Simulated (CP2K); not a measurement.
**C2H4FInO (SMILES C=C[O][InH][F]) at PM6**

What is the vertical ionisation energy of C2H4FInO at PM6? 

The results are computed with CP2K 2026.2.

2 further runs of the same task are left out: 2 set aside as unsound or not needed.

## (1) The molecule

The species is C2H4FInO (9 atoms), meant as a singlet with charge 0. As SMILES, `C=C[O][InH][F]`. The shape comes from GFN2-xTB, which is rough for such elements, and wasn't checked as a minimum. This is one conformer, not always the lowest.

Bond lengths: C1–C2 1.326 Å, C2–O3 1.337 Å, O3–In4 2.001 Å, In4–F5 1.960 Å, C1–H6 1.087 Å, C1–H7 1.075 Å, C2–H8 1.089 Å, In4–H9 1.685 Å. Angles: C1–C2–O3 126.6°, C2–O3–In4 121.7°, O3–In4–F5 118.8°, C1–C2–H8 121.4°, O3–C2–H8 112.0°, C2–C1–H6 120.0°, C2–C1–H7 121.7°, O3–In4–H9 118.9°, F5–In4–H9 121.8°, H6–C1–H7 118.3°.

## (2) Energy and gradient at PM6

molecule.xyz

```xyz
9

C      1.456790    -0.220620     0.126410
C      0.508420    -1.140770     0.015290
O     -0.805530    -0.956120     0.181190
In    -1.645490     0.850660     0.000460
F     -0.819110     2.161570    -1.200070
H      1.189510     0.816060     0.316100
H      2.498160    -0.468720     0.027750
H      0.749180    -2.178980    -0.208740
H     -3.131940     1.136930     0.741600
```

job.inp

```
&GLOBAL
  PROJECT job
  RUN_TYPE ENERGY_FORCE
  PRINT_LEVEL MEDIUM
&END
&FORCE_EVAL
  METHOD Quickstep
  &DFT
    &QS
      METHOD PM6
      EPS_DEFAULT 1.0E-10
      &SE
        &COULOMB
          CUTOFF [angstrom] 50
          RC_RANGE [angstrom] 0
        &END
        &EXCHANGE
          CUTOFF [angstrom] 50
          RC_RANGE [angstrom] 0
        &END
      &END
    &END
    &POISSON
      PERIODIC NONE
      POISSON_SOLVER ANALYTIC
    &END
    &SCF
      SCF_GUESS ATOMIC
      EPS_SCF 1.0E-06
      MAX_SCF 150
      ADDED_MOS 4
      &DIAGONALIZATION
        ALGORITHM STANDARD
      &END
      &MIXING
        METHOD DIRECT_P_MIXING
        ALPHA 0.4
      &END
    &END
    &PRINT
      &MOMENTS
        PERIODIC F
        REFERENCE COM
        MAX_MOMENT 1
      &END
      &MO ON
        ENERGIES T
        OCCUPATION_NUMBERS T
        NDIGITS 6
        &EACH
          QS_SCF 0
        &END
        ADD_LAST NUMERIC
      &END
      &HIRSHFELD OFF
      &END
    &END
  &END
  &SUBSYS
    &CELL
      ABC 21.6 20.3 17.9
      PERIODIC NONE
    &END
    &TOPOLOGY
      COORD_FILE_NAME molecule.xyz
      COORD_FILE_FORMAT XYZ
      &CENTER_COORDINATES
      &END
    &END
  &END
  &PRINT
    &FORCES ON
    &END
  &END
&END
```

Launch:

```sh
$ OMP_NUM_THREADS=1 cp2k.psmp -i job.inp -o job.out
```

The log of the run (excerpt; [...] marks lines left out):

```text
CP2K| version string:                                       CP2K version 2026.2
[...]
 GLOBAL| Method name                                                        CP2K
[...]
 GLOBAL| Run type                                                   ENERGY_FORCE
[...]
                             - Atoms:                                          9
[...]
                             - Spherical basis functions:                     24
[...]
 Number of electrons:                                                         28
[...]
     1 P_Mix/Diag. 0.40E+00    0.0     0.93239160       -35.0747151233 -3.51E+01
[...]
    18 DIIS/Diag.  0.20E-06    0.0     0.00000069       -40.9831461943 -1.61E-11
  *** SCF run converged in    18 steps ***
  Core-core repulsion energy [eV]:                           1736.10987825452526
  Core Hamiltonian energy [eV]:                             -1863.36836212204435
  Two-electron integral energy [eV]:                        -1975.89927774934449
  Electronic energy [eV]:                                   -2851.31800099671636
  Total energy [eV]:                                        -1115.20812274219134
  Atomic reference energy [eV]:                              1113.05764508352559
  Heat of formation [kcal/mol]:                               -49.59119683819191
[...]
 SE_DIPOLE| Moment [Debye]          1.91971330       0.17626869      -1.38646124
 SE_DIPOLE| Derivative [a.u.]       0.00000000       0.00000000       0.00000000
 ENERGY| Total FORCE_EVAL ( QS ) energy [hartree]            -40.983146194291017
 FORCES| Atomic forces [hartree/bohr]
 FORCES|   Atom     x               y               z               |f|
 FORCES|      1 -8.43354609E-04  1.64100718E-02  3.07729780E-03   1.67174001E-02
 FORCES|      2  7.90988315E-03 -1.66387754E-02 -3.91758707E-03   1.88351423E-02
 FORCES|      3  1.22763036E-02 -3.47735026E-02  6.29211537E-04   3.68822453E-02
 FORCES|      4  5.87596201E-02  1.75795361E-02 -4.22333072E-02   7.44673437E-02
 FORCES|      5  4.96010090E-03  1.40037729E-03 -2.89642710E-03   5.91210178E-03
 FORCES|      6  1.03391142E-02 -1.17427969E-03 -3.49225098E-04   1.04114444E-02
 FORCES|      7  1.40030747E-03  5.42572151E-03  2.20443412E-04   5.60784363E-03
 FORCES|      8 -7.71754181E-03 -5.91475006E-03  1.30652411E-03   9.81079635E-03
 FORCES|      9 -8.70844331E-02  1.76856011E-02  4.41630696E-02   9.92313241E-02
 FORCES| Sum    -1.13797860E-15 -4.30211422E-16 -2.08166817E-17
 FORCES| Total atomic force                                       1.21676230E-15
[...]
```

Run time: 0.28 s. Hardware: 1 thread of Arm Neoverse V1, shared host.

## (3) The doublet cation at the same level

molecule.xyz is that of step 2.

molecule.inp

```
&global
 project_name molecule
 run_type ENERGY_FORCE
 print_level MEDIUM
&end global

&force_eval
 method QS
 &dft
  charge 1
  multiplicity 2
  uks T
  &qs
   method PM6
   eps_default 1.0E-10
   &se
    &coulomb
     cutoff [angstrom] 50
     rc_range [angstrom] 0
    &end coulomb
    &exchange
     cutoff [angstrom] 50
     rc_range [angstrom] 0
    &end exchange
   &end se
  &end qs
  &poisson
   periodic NONE
   poisson_solver ANALYTIC
  &end poisson
  ! SCF settings
  &scf
   scf_guess ATOMIC
   eps_scf 1.0E-06
   max_scf 100
   added_mos 4
   &diagonalization
    algorithm STANDARD
   &end diagonalization
   &mixing
    method DIRECT_P_MIXING
    alpha 0.4
   &end mixing
  &end scf
  ! extra output
  &print
   &moments
    periodic F
    reference COM
    max_moment 1
   &end moments
   &mo ON
    energies T
    occupation_numbers T
    ndigits 6
    &each
     qs_scf 0
    &end each
    add_last NUMERIC
   &end mo
   &hirshfeld OFF
   &end hirshfeld
  &end print
 &end dft
 ! atoms, cell and kinds
 &subsys
  ! box in angstrom
  &cell
   abc 21.6 20.3 17.9
   periodic NONE
  &end cell
  &topology
   coord_file_name molecule.xyz
   coord_file_format XYZ
   &center_coordinates
   &end center_coordinates
  &end topology
 &end subsys
 ! extra output
 &print
  &forces ON
  &end forces
 &end print
&end force_eval
```

Launch:

```sh
$ OMP_NUM_THREADS=1 cp2k.psmp -i molecule.inp > molecule.out 2>&1
```

The log of the run (excerpt; [...] marks lines left out):

```text
CP2K| version string:                                       CP2K version 2026.2
[...]
 GLOBAL| Method name                                                        CP2K
[...]
 GLOBAL| Run type                                                   ENERGY_FORCE
[...]
                             - Atoms:                                          9
[...]
                             - Spherical basis functions:                     24
[...]
 Number of electrons:                                                         14
[...]
     1 P_Mix/Diag. 0.40E+00    0.0     0.47776708       -34.5992158224 -3.46E+01
[...]
    26 DIIS/Diag.  0.20E-06    0.0     0.00000078       -40.6470884570 -6.31E-12
  *** SCF run converged in    26 steps ***
  Core-core repulsion energy [eV]:                           1736.10987825452526
  Core Hamiltonian energy [eV]:                             -1814.68816102862661
  Two-electron integral energy [eV]:                        -2054.97048776358133
  Electronic energy [eV]:                                   -2842.17340491041750
  Total energy [eV]:                                        -1106.06352665589202
  Atomic reference energy [eV]:                              1113.05764508352559
  Heat of formation [kcal/mol]:                               161.28821532124641
[...]
 ENERGY| Total FORCE_EVAL ( QS ) energy [hartree]            -40.647088457040006
 FORCES| Atomic forces [hartree/bohr]
 FORCES|   Atom     x               y               z               |f|
 FORCES|      1  4.82638130E-02  7.02310453E-02  7.08942357E-03   8.55105566E-02
 FORCES|      2 -1.11807825E-01 -6.60235084E-02 -1.97561761E-03   1.29861451E-01
 FORCES|      3  8.72491540E-02 -6.72332534E-02 -7.51148145E-03   1.10404473E-01
 FORCES|      4  3.62082341E-02  5.74173419E-02 -4.69280109E-02   8.25228791E-02
 FORCES|      5  9.07936097E-03 -3.96467245E-03 -1.71079920E-03   1.00538678E-02
 FORCES|      6  1.00526117E-02  9.62231441E-03  2.18580997E-03   1.40862239E-02
 FORCES|      7  1.51008481E-02  2.70986794E-03 -2.31650431E-04   1.53438150E-02
 FORCES|      8 -3.55939323E-03 -1.77093245E-02  1.07905994E-03   1.80956852E-02
 FORCES|      9 -9.05868035E-02  1.49501892E-02  4.80032661E-02   1.03604009E-01
 FORCES| Sum    -1.94289029E-16  6.45317133E-16  2.15105711E-16
 FORCES| Total atomic force                                       7.07426955E-16
[...]
```

It took 0.33 s on 1 thread of Arm Neoverse V1, shared host.

## (4) Summary of results

At PM6:

| quantity | value |
| --- | --- |
| singlet C2H4FInO: total energy | -40.98315 Eh |
| singlet C2H4FInO: dipole moment | 2.37 D |
| singlet C2H4FInO: HOMO energy | -9.64 eV |
| singlet C2H4FInO: LUMO energy | -0.30 eV |
| singlet C2H4FInO: HOMO–LUMO gap | 9.33 eV |
| singlet C2H4FInO: heat of formation at this unrelaxed shape | -49.6 kcal/mol |
| singlet C2H4FInO: largest force on an atom | 5.103 eV/Å |
| doublet cation: total energy | -40.64709 Eh |
| doublet cation: HOMO energy (highest over α and β) | -17.42 eV |
| doublet cation: LUMO energy (lowest over α and β) | -8.67 eV |
| doublet cation: heat of formation at this unrelaxed shape | 161.3 kcal/mol |
| doublet cation: largest force on an atom | 6.678 eV/Å |
| vertical ionisation energy (to the doublet cation) | 9.145 eV |

In words: Removing an electron at fixed nuclei costs 9.14 eV (211 kcal/mol). The largest force (singlet C2H4FInO) is 5.10 eV/Å: the shape isn't a stationary point for this species at this level.
